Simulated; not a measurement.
# Li3Si: candidate structures, part 2 of 4

Which of 2 starting structures gives the lowest energy for Li3Si? Each is relaxed alike.

DFT PBE, scalar-relativistic, plane waves, PAW. The steps go on from the part before.

### 4 Relaxing cell and atoms (candidate A)

input.yaml

```yaml
crystal:
  lattice:
    - [5.0893477186, 0.0, 0.0]
    - [-2.5446738593, 4.407504413, 0.0]
    - [0.0, 0.0, 5.2695553982]
  atoms:
    - { symbol: Li, position: [0.4733799114, 0.4733799114, 0.25] }
    - { symbol: Li, position: [0.0, 0.4733799114, 0.75] }
    - { symbol: Li, position: [0.5266200886, 0.0, 0.25] }
    - { symbol: Li, position: [0.5266200886, 0.5266200886, 0.75] }
    - { symbol: Li, position: [0.0, 0.5266200886, 0.25] }
    - { symbol: Li, position: [0.4733799114, 0.0, 0.75] }
    - { symbol: Si, position: [0.0, 0.0, 0.0] }
    - { symbol: Si, position: [0.0, 0.0, 0.5] }
basis:
  ecutwfc: 420
kpoints:
  mp_grid: { grid: [12, 12, 8] }
hamiltonian:
  xc: pbe
scf:
  occupations: { method: gaussian, width: 0.1 }
output:
  forces: true
  stress: true
  eigenvalues: true
relax:
  adjacent_minimum: "off"
  f_tol: 0.01
  max_steps: 80
  cell: { stress_tol: 0.05 }
```

Command:

```sh
$ dft run input.yaml --threads 1 --pin off --max-ram 2560MiB --backend cpu --events-out ev --progress --plain --runs-dir out
```

Output:

```text
Warning: RAYON_NUM_THREADS=1 ignored (pool sized by the plan → 1); use --threads N
[... 9 set-up lines as earlier in the session ...]
Crystal: 8 atoms, lattice volume = 118.203 Å³
Basis set: ecut = 420 eV, 2315 PW (Γ), exchange–correlation on 72×72×72 points (8 copies of the dense FFT grid, shifted against one another)
Bands: 21, of which v1, the nominal top of the filled ones, is band 13 counted from 1 (12 counted from 0)
[... 1 set-up line as earlier in the session ...]
Space group: P63/mcm (ITA 193), of the structure as read, at distance tolerance 4.9e-5 Å
k-points: 95 of 1152
[... 8 set-up lines as earlier in the session ...]
SCF iter   1: F=—  HF=-2500.249777 eV  |F-HF|=—  |Δ(HF+E_count)|=         —  Δρ=4.66e-3  dr2=1.00e-1  ethr=1.77e-3  ⟨swp⟩=6.3  Hψ=10886  notcnv=0  defer=21
preconditioner: auto → Kerker (q_TF=auto, 2.120 Å⁻¹)  [metal: Δε(μ)=0.008 eV  Ē_g=6.719 eV  σ=0.100 eV  W_gap=0.05  n_scr=20 (ndim 8)  ℏωp=12.8 eV  f_vac=0.000  D(μ)=3.05/eV (n_scr^D=20)]
SCF iter   2: F=—  HF=-2500.232976 eV  |F-HF|=—  |Δ(HF+E_count)|=   1.68e-2  Δρ=2.48e-3  dr2=2.61e-2  ethr=3.86e-4  ⟨swp⟩=1.0  Hψ=2755  notcnv=0  defer=25
SCF iter   3: F=—  HF=-2500.227919 eV  |F-HF|=—  |Δ(HF+E_count)|=   5.06e-3  Δρ=5.13e-4  dr2=4.08e-4  ethr=1.00e-4  ⟨swp⟩=2.1  Hψ=2159  notcnv=0  defer=25
SCF iter   4: F=—  HF=-2500.227934 eV  |F-HF|=—  |Δ(HF+E_count)|=   1.57e-5  Δρ=8.25e-5  dr2=1.39e-5  ethr=1.57e-6  ⟨swp⟩=1.8  Hψ=2034  notcnv=0  defer=25
SCF iter   5: F=—  HF=-2500.227902 eV  |F-HF|=—  |Δ(HF+E_count)|=   3.24e-5  Δρ=1.42e-5  dr2=7.86e-7  ethr=5.35e-8  ⟨swp⟩=2.1  Hψ=2302  notcnv=0  defer=25
SCF iter   6: F=-2500.227902 eV  HF=-2500.227902 eV  |F-HF|=5.23e-10  |Δ(HF+E_count)|=   1.22e-7  Δρ=3.22e-6  dr2=1.44e-8  ethr=3.85e-10  ⟨swp⟩=8.7  Hψ=9578  notcnv=0
SCF 1 converged in 6 iterations: F = -2500.227902 eV  dr2 = 1.44e-8
relax step   1: F+E_penalty+E_count = -2500.22790188 eV  Δ(F+E_penalty+E_count) = +0.000e0 eV  max|allowed force component| = 2.161e-2 eV/Å  Δτ_max = 0.0000 Å  P = -0.260 GPa  Ω = 118.203 Å³  (6 SCF iters, dr2 threshold 1.00e-7 eV, accepted)
Crystal: 8 atoms, lattice volume = 117.612 Å³
[... 2 set-up lines as earlier in the session ...]
iter 1 solved again at ethr=1.74e-5 eV; its pass at ethr=3.10e-3 eV (dr2=4.54e-3 eV) is discarded
SCF iter   1: F=—  HF=-2500.240884 eV  |F-HF|=—  |Δ(HF+E_count)|=         —  Δρ=1.00e-3  dr2=4.53e-3  ethr=1.74e-5  ⟨swp⟩=1.2  Hψ=11416  notcnv=0
preconditioner: auto → Kerker (q_TF=auto, 2.122 Å⁻¹)  [metal: Δε(μ)=0.018 eV  Ē_g=6.787 eV  σ=0.100 eV  W_gap=0.10  n_scr=20 (ndim 8)  ℏωp=12.8 eV  f_vac=0.000  D(μ)=2.73/eV (n_scr^D=20)]
SCF iter   2: F=—  HF=-2500.240107 eV  |F-HF|=—  |Δ(HF+E_count)|=   7.77e-4  Δρ=5.37e-4  dr2=1.26e-3  ethr=1.74e-5  ⟨swp⟩=1.0  Hψ=1995  notcnv=0
SCF iter   3: F=—  HF=-2500.239819 eV  |F-HF|=—  |Δ(HF+E_count)|=   2.88e-4  Δρ=9.73e-5  dr2=1.70e-5  ethr=4.85e-6  ⟨swp⟩=2.0  Hψ=2326  notcnv=0
SCF iter   4: F=—  HF=-2500.239773 eV  |F-HF|=—  |Δ(HF+E_count)|=   4.63e-5  Δρ=1.58e-5  dr2=3.90e-7  ethr=3.08e-9  ⟨swp⟩=4.6  Hψ=9606  notcnv=0
SCF iter   5: F=-2500.239773 eV  HF=-2500.239773 eV  |F-HF|=1.44e-9  |Δ(HF+E_count)|=   1.24e-8  Δρ=1.96e-6  dr2=3.85e-9  ethr=1.50e-9  ⟨swp⟩=2.2  Hψ=5859  notcnv=0
SCF 2 converged in 5 iterations: F = -2500.239773 eV  dr2 = 3.85e-9
relax step   2: F+E_penalty+E_count = -2500.23977273 eV  Δ(F+E_penalty+E_count) = -1.187e-2 eV  max|allowed force component| = 2.162e-2 eV/Å  Δτ_max = 0.0113 Å  P = -0.067 GPa  Ω = 117.612 Å³  energy of the carried Pulay correction = +3.071e-5 eV  (5 SCF iters, dr2 threshold 8.00e-7 eV, accepted)
Crystal: 8 atoms, lattice volume = 117.178 Å³
Basis set: ecut = 420 eV, 2291 PW (Γ), exchange–correlation on 72×72×72 points (8 copies of the dense FFT grid, shifted against one another)
iter 1 solved again at ethr=7.02e-6 eV; its pass at ethr=3.10e-3 eV (dr2=1.82e-3 eV) is discarded
SCF iter   1: F=—  HF=-2500.243299 eV  |F-HF|=—  |Δ(HF+E_count)|=         —  Δρ=7.56e-4  dr2=1.91e-3  ethr=7.02e-6  ⟨swp⟩=2.5  Hψ=11346  notcnv=0
preconditioner: auto → Kerker (q_TF=auto, 2.123 Å⁻¹)  [metal: Δε(μ)=0.008 eV  Ē_g=6.806 eV  σ=0.100 eV  W_gap=0.04  n_scr=20 (ndim 8)  ℏωp=12.8 eV  f_vac=0.000  D(μ)=2.50/eV (n_scr^D=20)]
SCF iter   2: F=—  HF=-2500.243017 eV  |F-HF|=—  |Δ(HF+E_count)|=   2.82e-4  Δρ=4.06e-4  dr2=5.36e-4  ethr=7.02e-6  ⟨swp⟩=1.0  Hψ=1995  notcnv=0
SCF iter   3: F=—  HF=-2500.242915 eV  |F-HF|=—  |Δ(HF+E_count)|=   1.02e-4  Δρ=5.43e-5  dr2=4.78e-6  ethr=2.06e-6  ⟨swp⟩=2.0  Hψ=2371  notcnv=0
SCF iter   4: F=—  HF=-2500.242853 eV  |F-HF|=—  |Δ(HF+E_count)|=   6.22e-5  Δρ=1.07e-5  dr2=1.56e-7  ethr=9.22e-10  ⟨swp⟩=6.7  Hψ=9935  notcnv=0
SCF iter   5: F=-2500.242853 eV  HF=-2500.242853 eV  |F-HF|=4.78e-10  |Δ(HF+E_count)|=   1.51e-8  Δρ=1.52e-6  dr2=2.47e-9  ethr=6.02e-10  ⟨swp⟩=2.0  Hψ=5926  notcnv=0
SCF 3 converged in 5 iterations: F = -2500.242853 eV  dr2 = 2.47e-9
relax step   3: F+E_penalty+E_count = -2500.24285301 eV  Δ(F+E_penalty+E_count) = -3.080e-3 eV  max|allowed force component| = 1.542e-2 eV/Å  Δτ_max = 0.0270 Å  P = +0.001 GPa  Ω = 117.178 Å³  energy of the carried Pulay correction = +5.335e-5 eV  (5 SCF iters, dr2 threshold 2.40e-7 eV, accepted)
Crystal: 8 atoms, lattice volume = 115.966 Å³
Basis set: ecut = 420 eV, 2255 PW (Γ), exchange–correlation on 72×72×72 points (8 copies of the dense FFT grid, shifted against one another)
iter 1 solved again at ethr=7.54e-6 eV; its pass at ethr=3.10e-3 eV (dr2=1.96e-3 eV) is discarded
SCF iter   1: F=—  HF=-2500.247506 eV  |F-HF|=—  |Δ(HF+E_count)|=         —  Δρ=1.23e-3  dr2=2.53e-3  ethr=7.54e-6  ⟨swp⟩=2.7  Hψ=12357  notcnv=0
preconditioner: auto → Kerker (q_TF=auto, 2.126 Å⁻¹)  [metal: Δε(μ)=0.027 eV  Ē_g=6.841 eV  σ=0.100 eV  W_gap=0.15  n_scr=20 (ndim 8)  ℏωp=12.9 eV  f_vac=0.000  D(μ)=2.41/eV (n_scr^D=20)]
SCF iter   2: F=—  HF=-2500.247334 eV  |F-HF|=—  |Δ(HF+E_count)|=   1.72e-4  Δρ=6.66e-4  dr2=6.58e-4  ethr=7.54e-6  ⟨swp⟩=1.0  Hψ=2007  notcnv=0
SCF iter   3: F=—  HF=-2500.247317 eV  |F-HF|=—  |Δ(HF+E_count)|=   1.68e-5  Δρ=5.68e-5  dr2=2.46e-6  ethr=2.53e-6  ⟨swp⟩=2.0  Hψ=2441  notcnv=0
SCF iter   4: F=—  HF=-2500.247266 eV  |F-HF|=—  |Δ(HF+E_count)|=   5.04e-5  Δρ=7.81e-6  dr2=7.09e-8  ethr=7.67e-10  ⟨swp⟩=6.9  Hψ=9945  notcnv=0
SCF iter   5: F=-2500.247267 eV  HF=-2500.247267 eV  |F-HF|=6.05e-10  |Δ(HF+E_count)|=   3.00e-8  Δρ=1.45e-6  dr2=2.79e-9  ethr=2.73e-10  ⟨swp⟩=2.0  Hψ=6113  notcnv=0
SCF 4 converged in 5 iterations: F = -2500.247267 eV  dr2 = 2.79e-9
relax step   4: F+E_penalty+E_count = -2500.24726650 eV  Δ(F+E_penalty+E_count) = -4.413e-3 eV  max|allowed force component| = 6.717e-3 eV/Å  Δτ_max = 0.0629 Å  P = +0.144 GPa  Ω = 115.966 Å³  energy of the carried Pulay correction = +1.170e-4 eV  (5 SCF iters, dr2 threshold 1.99e-7 eV, accepted)
Crystal: 8 atoms, lattice volume = 116.622 Å³
iter 1 solved again at ethr=3.44e-7 eV; its pass at ethr=3.10e-3 eV (dr2=8.95e-5 eV) is discarded
SCF iter   1: F=—  HF=-2500.248015 eV  |F-HF|=—  |Δ(HF+E_count)|=         —  Δρ=5.00e-4  dr2=1.04e-4  ethr=3.44e-7  ⟨swp⟩=2.2  Hψ=11792  notcnv=0
preconditioner: auto → Kerker (q_TF=auto, 2.125 Å⁻¹)  [metal: Δε(μ)=0.010 eV  Ē_g=6.827 eV  σ=0.100 eV  W_gap=0.06  n_scr=20 (ndim 8)  ℏωp=12.9 eV  f_vac=0.000  D(μ)=2.44/eV (n_scr^D=20)]
SCF iter   2: F=—  HF=-2500.248076 eV  |F-HF|=—  |Δ(HF+E_count)|=   6.06e-5  Δρ=2.84e-4  dr2=3.62e-5  ethr=3.44e-7  ⟨swp⟩=1.0  Hψ=1995  notcnv=0
SCF iter   3: F=—  HF=-2500.248063 eV  |F-HF|=—  |Δ(HF+E_count)|=   1.25e-5  Δρ=1.60e-5  dr2=2.90e-7  ethr=1.39e-7  ⟨swp⟩=2.2  Hψ=2542  notcnv=0
SCF iter   4: F=-2500.248063 eV  HF=-2500.248063 eV  |F-HF|=4.11e-9  |Δ(HF+E_count)|=   8.41e-9  Δρ=2.76e-6  dr2=5.79e-9  ethr=3.82e-10  ⟨swp⟩=5.5  Hψ=8431  notcnv=0
SCF 5 converged in 4 iterations: F = -2500.248063 eV  dr2 = 5.79e-9
relax step   5: F+E_penalty+E_count = -2500.24806342 eV  Δ(F+E_penalty+E_count) = -7.969e-4 eV  max|allowed force component| = 4.178e-4 eV/Å  Δτ_max = 0.0317 Å  P = -0.072 GPa  Ω = 116.622 Å³  energy of the carried Pulay correction = +8.248e-5 eV  (4 SCF iters, dr2 threshold 9.93e-8 eV, accepted)
Crystal: 8 atoms, lattice volume = 116.324 Å³
iter 1 solved again at ethr=5.66e-8 eV; its pass at ethr=3.10e-3 eV (dr2=1.47e-5 eV) is discarded
SCF iter   1: F=—  HF=-2500.248190 eV  |F-HF|=—  |Δ(HF+E_count)|=         —  Δρ=1.07e-4  dr2=1.49e-5  ethr=5.66e-8  ⟨swp⟩=2.0  Hψ=11289  notcnv=0
preconditioner: auto → Kerker (q_TF=auto, 2.125 Å⁻¹)  [metal: Δε(μ)=0.013 eV  Ē_g=6.837 eV  σ=0.100 eV  W_gap=0.08  n_scr=20 (ndim 8)  ℏωp=12.9 eV  f_vac=0.000  D(μ)=2.41/eV (n_scr^D=20)]
SCF iter   2: F=—  HF=-2500.248145 eV  |F-HF|=—  |Δ(HF+E_count)|=   4.43e-5  Δρ=5.92e-5  dr2=4.28e-6  ethr=5.66e-8  ⟨swp⟩=1.0  Hψ=1995  notcnv=0
SCF iter   3: F=-2500.248145 eV  HF=-2500.248145 eV  |F-HF|=9.96e-11  |Δ(HF+E_count)|=   1.95e-7  Δρ=4.93e-6  dr2=2.51e-8  ethr=2.39e-10  ⟨swp⟩=4.2  Hψ=8156  notcnv=0
SCF 6 converged in 3 iterations: F = -2500.248145 eV  dr2 = 2.51e-8
relax step   6: F+E_penalty+E_count = -2500.24814526 eV  Δ(F+E_penalty+E_count) = -8.184e-5 eV  max|allowed force component| = 5.766e-4 eV/Å  Δτ_max = 0.0058 Å  P = +0.027 GPa  Ω = 116.324 Å³  energy of the carried Pulay correction = +9.815e-5 eV  (3 SCF iters, dr2 threshold 6.22e-8 eV, accepted)
Initial wavefunctions: pseudopotential atomic-orbital guess (no wavefunctions were taken with the density)
iter 1 solved again at ethr=3.41e-8 eV; its pass at ethr=3.10e-3 eV (dr2=8.88e-6 eV) is discarded
SCF iter   1: F=—  HF=-2500.248108 eV  |F-HF|=—  |Δ(HF+E_count)|=         —  Δρ=1.46e-5  dr2=3.97e-8  ethr=3.41e-8  ⟨swp⟩=2.9  Hψ=15177  notcnv=0
preconditioner: auto → Kerker (q_TF=auto, 2.125 Å⁻¹)  [metal: Δε(μ)=0.013 eV  Ē_g=6.838 eV  σ=0.100 eV  W_gap=0.07  n_scr=20 (ndim 8)  ℏωp=12.9 eV  f_vac=0.000  D(μ)=2.42/eV (n_scr^D=20)]
SCF iter   2: F=—  HF=-2500.248067 eV  |F-HF|=—  |Δ(HF+E_count)|=   4.10e-5  Δρ=7.56e-6  dr2=1.40e-8  ethr=1.53e-10  ⟨swp⟩=2.0  Hψ=3265  notcnv=0
SCF iter   3: F=—  HF=-2500.248068 eV  |F-HF|=—  |Δ(HF+E_count)|=   2.97e-7  Δρ=1.13e-6  dr2=1.57e-9  ethr=5.37e-11  ⟨swp⟩=2.3  Hψ=2688  notcnv=0
SCF iter   4: F=—  HF=-2500.248068 eV  |F-HF|=—  |Δ(HF+E_count)|=  6.02e-10  Δρ=5.98e-7  dr2=2.61e-10  ethr=6.04e-12  ⟨swp⟩=1.0  Hψ=1995  notcnv=0
SCF iter   5: F=-2500.248068 eV  HF=-2500.248068 eV  |F-HF|=4.09e-12  |Δ(HF+E_count)|=   1.27e-9  Δρ=6.10e-8  dr2=2.86e-12  ethr=1.00e-12  ⟨swp⟩=4.5  Hψ=6191  notcnv=0
SCF 7 converged in 5 iterations: F = -2500.248068 eV  dr2 = 2.86e-12
relax step   7: F+E_penalty+E_count = -2500.24806752 eV  Δ(F+E_penalty+E_count) = +7.775e-5 eV  max|allowed force component| = 5.731e-4 eV/Å  Δτ_max = 0.0000 Å  P = +0.026 GPa  Ω = 116.324 Å³  stress off target by 3.39e-2 GPa  SCF on the basis re-selected at this cell (its energy is not comparable with the rows above)  (5 SCF iters)
basis re-selected at this cell: Δ(F+E_penalty+E_count) = +7.775e-5 eV, ΔP = -0.001 GPa vs the last step (what re-selecting the basis moved, of the pressure what is left beyond the Pulay correction that the steps carried, after the strain that the cell walked since its last selection, with what the two solves' SCF thresholds leave and, on support functions, any second-order correction that the steps lacked; it is no measure of the basis error at this ecutwfc). This SCF's stress stands 3.39e-2 GPa from its target on what of the cell is left free (relax.cell.stress_tol is 5.00e-2 GPa) and its largest allowed force component is 5.73e-4 eV/Å (relax.f_tol is 1.00e-2 eV/Å): within both
SCF converged after 5 iterations
Free energy (F): -2500.248068 eV
Harris-Foulkes:  -2500.248068 eV  (|F-HF|=4.09e-12)
Internal energy: -2500.235991 eV  (E = F + TS)
E sigma→0 (E₀):  -2500.242029 eV
Entropy (-TS):   -0.012076 eV (-1.510 meV/atom)
Fermi energy:    4.242106 eV
--- Per-component energies (eV) ---
  E_band       = -495.654472
  E_kinetic    = 211.599247
  E_local      = -728.402150  (includes V_loc(G=0)·N_el)
  E_nonlocal   = -148.285516
  E_hartree    = 212.864952
  E_xc         = -174.167726
  E_vxc        = -175.776818  (∫ρ·V_xc dr)
  E_paw        = -1151.074518  (= ΣΔE_a)
  E_vpaw       = -80.519211  (= ΣTr[D̂ρ^β])
  E_aug_tail   = 0.000058  (compensation charges beyond the density's cutoff)
  E_ewald      = -722.770337
  E_smearing   = -0.012076  (= −TS)
  E_closure    = 0.000000  (closes the sum)
  Σ components = -2500.248068   (vs F -2500.248068, Δ=0.00e0)
--- Forces (eV/Å), atoms counted from 1 ---
  atom   1  Li    -0.00028657    -0.00049636    -0.00000000
  atom   2  Li     0.00028657    -0.00049636    -0.00000000
  atom   3  Li     0.00057314     0.00000000    -0.00000000
  atom   4  Li     0.00028657     0.00049636     0.00000000
  atom   5  Li    -0.00028657     0.00049636     0.00000000
  atom   6  Li    -0.00057314     0.00000000     0.00000000
  atom   7  Si    -0.00000000    -0.00000000    -0.00000000
  atom   8  Si    -0.00000000     0.00000000     0.00000000
  max |Σ_I F_I| component: 2.89e-19 eV/Å
--- Stress (GPa, compression-positive) ---
        0.021787       0.000000       0.000000
        0.000000       0.021787      -0.000000
        0.000000      -0.000000       0.033943
  P = ⅓ Tr σ = 0.0258 GPa (0.258 kbar)
--- Band table (eV; the first three rows and the last of 95) ---
  k-point 0: bands = ["-42.0648", "-42.0261", "-41.9989", "-41.9989", "-41.9651", "-41.9651", "-5.1912", "-0.7143", "0.4012", "1.3814", "1.3814", "3.6858", "3.9850", "6.0565", "6.0565", "6.6666", "7.2563", "7.2563", "7.4939", "7.4939", "8.1345"]
  k-point 1: bands = ["-42.0633", "-42.0276", "-41.9977", "-41.9977", "-41.9664", "-41.9664", "-5.1112", "-1.4246", "1.2277", "1.4635", "1.4635", "3.7302", "4.0688", "5.3026", "5.3026", "6.4868", "7.5283", "7.5283", "7.6982", "8.1619", "8.1619"]
  k-point 2: bands = ["-42.0591", "-42.0318", "-41.9940", "-41.9940", "-41.9701", "-41.9701", "-4.8719", "-2.3754", "1.7093", "1.7093", "2.4914", "3.8558", "4.3015", "4.3015", "4.3195", "6.1498", "6.8629", "7.6292", "7.6292", "8.3532", "8.3532"]
  k-point 94: bands = ["-42.0138", "-42.0138", "-42.0138", "-42.0138", "-41.9822", "-41.9822", "-3.7167", "-3.7167", "1.4818", "1.4818", "1.4818", "1.4818", "6.2649", "6.2649", "6.2649", "6.2649", "6.3317", "6.3317", "9.5929", "9.5929", "10.9992"]
--- Relaxed structure (6 steps of the walk, 6 accepted, 1 SCFs on fresh bases) ---
  F+E_penalty+E_count = -2500.24806752 eV   max|allowed force component| = 5.731e-4 eV/Å   (the final SCF, on the basis selected at the relaxed cell)
  cell:  # Å, volume = 116.3240 Å³
    - [5.09252925807986, 4.2607401060337955e-33, -1.9972219247033413e-34]
    - [-2.54626462903993, 4.410259707012701, -3.6137755010839417e-34]
    - [6.893137167172512e-35, -5.5145097337380104e-34, 5.179308171919113]
  atoms:
    - { symbol: Li, position: [0.5006468297024227, 0.5006468297024227, 0.25] }
    - { symbol: Li, position: [3.6737490882561954e-35, 0.5006468297024227, 0.7500000000000001] }
    - { symbol: Li, position: [0.49935317029757725, 1.9679202939198586e-19, 0.25] }
    - { symbol: Li, position: [0.4993531702975773, 0.49935317029757736, 0.7500000000000001] }
    - { symbol: Li, position: [5.551115123125783e-17, 0.49935317029757736, 0.25] }
    - { symbol: Li, position: [0.5006468297024227, 1.9679202939198509e-19, 0.7500000000000001] }
    - { symbol: Si, position: [9.839601469599302e-20, 1.967920293919861e-19, 2.56384977185471e-36] }
    - { symbol: Si, position: [9.839601469599302e-20, 1.9679202939198602e-19, 0.5] }
```

Run time: 64 s. Hardware: 1 thread of AMD EPYC 7B13 (Zen 3), shared host; peak memory 0.56 GiB.

The steps of the relaxation:

| step | E - E(step 1) (eV/cell) | largest force component (eV/Å) | pressure (GPa) | volume (Å³) |
| --- | --- | --- | --- | --- |
| 1 | 0.0000 | 0.0216 | -0.26 | 118.20 |
| 2 | -0.0119 | 0.0216 | -0.07 | 117.61 |
| 3 | -0.0150 | 0.0154 | 0.00 | 117.18 |
| 4 | -0.0194 | 0.0067 | 0.14 | 115.97 |
| 5 | -0.0202 | 0.0004 | -0.07 | 116.62 |
| 6 | -0.0202 | 0.0006 | 0.03 | 116.32 |
| 7 | -0.0202 | 0.0006 | 0.03 | 116.32 |

Step 1 is the start. Step 7 repeats the geometry before it on a plane-wave basis chosen anew for that cell, so its energy need not be comparable with the rows above.

|  | before | after | change |
| --- | --- | --- | --- |
| a (Å) | 5.089 | 5.093 | +0.1 % |
| b (Å) | 5.089 | 5.093 | +0.1 % |
| c (Å) | 5.270 | 5.179 | -1.7 % |
| volume (Å³/atom) | 14.78 | 14.54 | -1.6 % |
| shortest distance (Å) | 2.555 | 2.546 | -0.4 % |
| space group (0.01 Å) | P6_3/mcm | P6/mmm | changed |

The run keeps the 24 symmetry operations of the start, so it could not have lowered the symmetry.

### 5 Changing settings: preconditioner none

input.yaml: that of step 4 with these lines changed.

```diff
@@ -22,6 +22,7 @@
   occupations: { method: gaussian, width: 0.1 }
+  mixing: { preconditioner: none }
 output:
   forces: true
+  eigenvalues: true
   stress: true
-  eigenvalues: true
 relax:
```

Command:

```sh
$ dft run input.yaml --threads 1 --pin off --max-ram 2560MiB --backend cpu --events-out ev --progress --plain --runs-dir out
```

Output (excerpt; [...] marks lines left out):

```text
Warning: RAYON_NUM_THREADS=1 ignored (pool sized by the plan → 1); use --threads N
[...]
[... 4 set-up lines as earlier in the session ...]
[...]
Crystal: 8 atoms, lattice volume = 118.203 Å³
[...]
    - { symbol: Li, position: [0.49938673445318166, -3.197870477619768e-19, 0.25] }
    - { symbol: Li, position: [0.4993867344531817, 0.4993867344531817, 0.75] }
    - { symbol: Li, position: [2.7755575615628914e-17, 0.4993867344531817, 0.25] }
    - { symbol: Li, position: [0.5006132655468184, -3.1978704776197867e-19, 0.75] }
    - { symbol: Si, position: [-1.1728679970204973e-19, -3.197870477619768e-19, 1.2789505822477089e-37] }
    - { symbol: Si, position: [-1.172867997020499e-19, -3.1978704776197684e-19, 0.5] }
```

It took 65 s on 1 thread of AMD EPYC 7B13 (Zen 3), shared host; peak memory 0.56 GiB.

| run | ending | energy change | pressure (GPa) | gap (eV) | force (eV/Å) | cycles | time |
| --- | --- | --- | --- | --- | --- | --- | --- |
| step 4 | converged | 0 | 0.0 | 0.00 | 0.00 | - | 64 s |
| variant | converged | 0.0 meV/atom | 0.0 | 0.00 | 0.00 | - | 65 s |

With the changed mixing the energy agrees within 0.5 meV/atom.

### 6 Candidate B: Ni3Sn (D0_19) type (P6_3/mmc, No. 194)

The structure is hexagonal, space group P6_3/mmc (No. 194). The conventional cell has a = 5.308 Å, b = 5.308 Å, c = 4.261 Å, α = 90.00°, β = 90.00°, γ = 120.00°. Around Li (site symmetry mm2) lie 4 Si at 2.62 to 2.65 Å and 8 Li at 2.63 to 2.66 Å. Si (site symmetry -6m2) has 12 Li at 2.62 to 2.65 Å as nearest neighbours.

```
CELL_PARAMETERS angstrom
5.30807 0.00000 0.00000
-2.65404 4.59693 0.00000
0.00000 0.00000 4.26055
ATOMIC_POSITIONS crystal
Li 0.83300 0.66600 0.25000
Li 0.16700 0.83300 0.75000
Li 0.33400 0.16700 0.25000
Li 0.16700 0.33400 0.75000
Li 0.83300 0.16700 0.25000
Li 0.66600 0.83300 0.75000
Si 0.33333 0.66667 0.25000
Si 0.66667 0.33333 0.75000
```

### 7 Probe: one point at the start (candidate B)

input.yaml

```yaml
crystal:
  lattice:
    - [5.3080718617, 0.0, 0.0]
    - [-2.6540359308, 4.5969250773, 0.0]
    - [0.0, 0.0, 4.2605466637]
  atoms:
    - { symbol: Li, position: [0.833, 0.666, 0.25] }
    - { symbol: Li, position: [0.167, 0.833, 0.75] }
    - { symbol: Li, position: [0.334, 0.167, 0.25] }
    - { symbol: Li, position: [0.167, 0.334, 0.75] }
    - { symbol: Li, position: [0.833, 0.167, 0.25] }
    - { symbol: Li, position: [0.666, 0.833, 0.75] }
    - { symbol: Si, position: [0.3333333333, 0.6666666667, 0.25] }
    - { symbol: Si, position: [0.6666666667, 0.3333333333, 0.75] }
basis:
  ecutwfc: 420
kpoints:
  mp_grid: { grid: [6, 6, 4] }
hamiltonian:
  xc: pbe
scf:
  occupations: { method: gaussian, width: 0.1 }
  lower_state_search: "off"
output:
  forces: true
  stress: true
  eigenvalues: true
```

Command:

```sh
$ dft run input.yaml --threads 1 --pin off --max-ram 2560MiB --backend cpu --events-out ev --progress --plain --runs-dir out
```

Output (excerpt; [...] marks lines left out):

```text
Warning: RAYON_NUM_THREADS=1 ignored (pool sized by the plan → 1); use --threads N
[...]
[... 4 set-up lines as earlier in the session ...]
[...]
Crystal: 8 atoms, lattice volume = 103.961 Å³
[...]
  atom   5  Li    -0.34003898     0.19632160    -0.00000000
  atom   6  Li    -0.34003898    -0.19632160     0.00000000
  atom   7  Si     0.00000000     0.00000000     0.00000000
  atom   8  Si    -0.00000000    -0.00000000    -0.00000000
[...]
--- Stress (GPa, compression-positive) ---
        5.812331      -0.000000      -0.000000
       -0.000000       5.812331      -0.000000
       -0.000000      -0.000000       6.566259
  P = ⅓ Tr σ = 6.0636 GPa (60.636 kbar)
--- Band table (eV; the first three rows and the last of 21) ---
[... band rows left out ...]
[...]
```

Run time: 1.9 s. Hardware: 1 thread of AMD EPYC 7B13 (Zen 3), shared host; peak memory 0.4 GiB.

Read-out: pressure 6.1 GPa, largest force 0.39 eV/Å, gap on this mesh none (metal). Stress or forces are large, so a loose relaxation on a coarse mesh comes first.

(Part 2 of 4 ends here.)
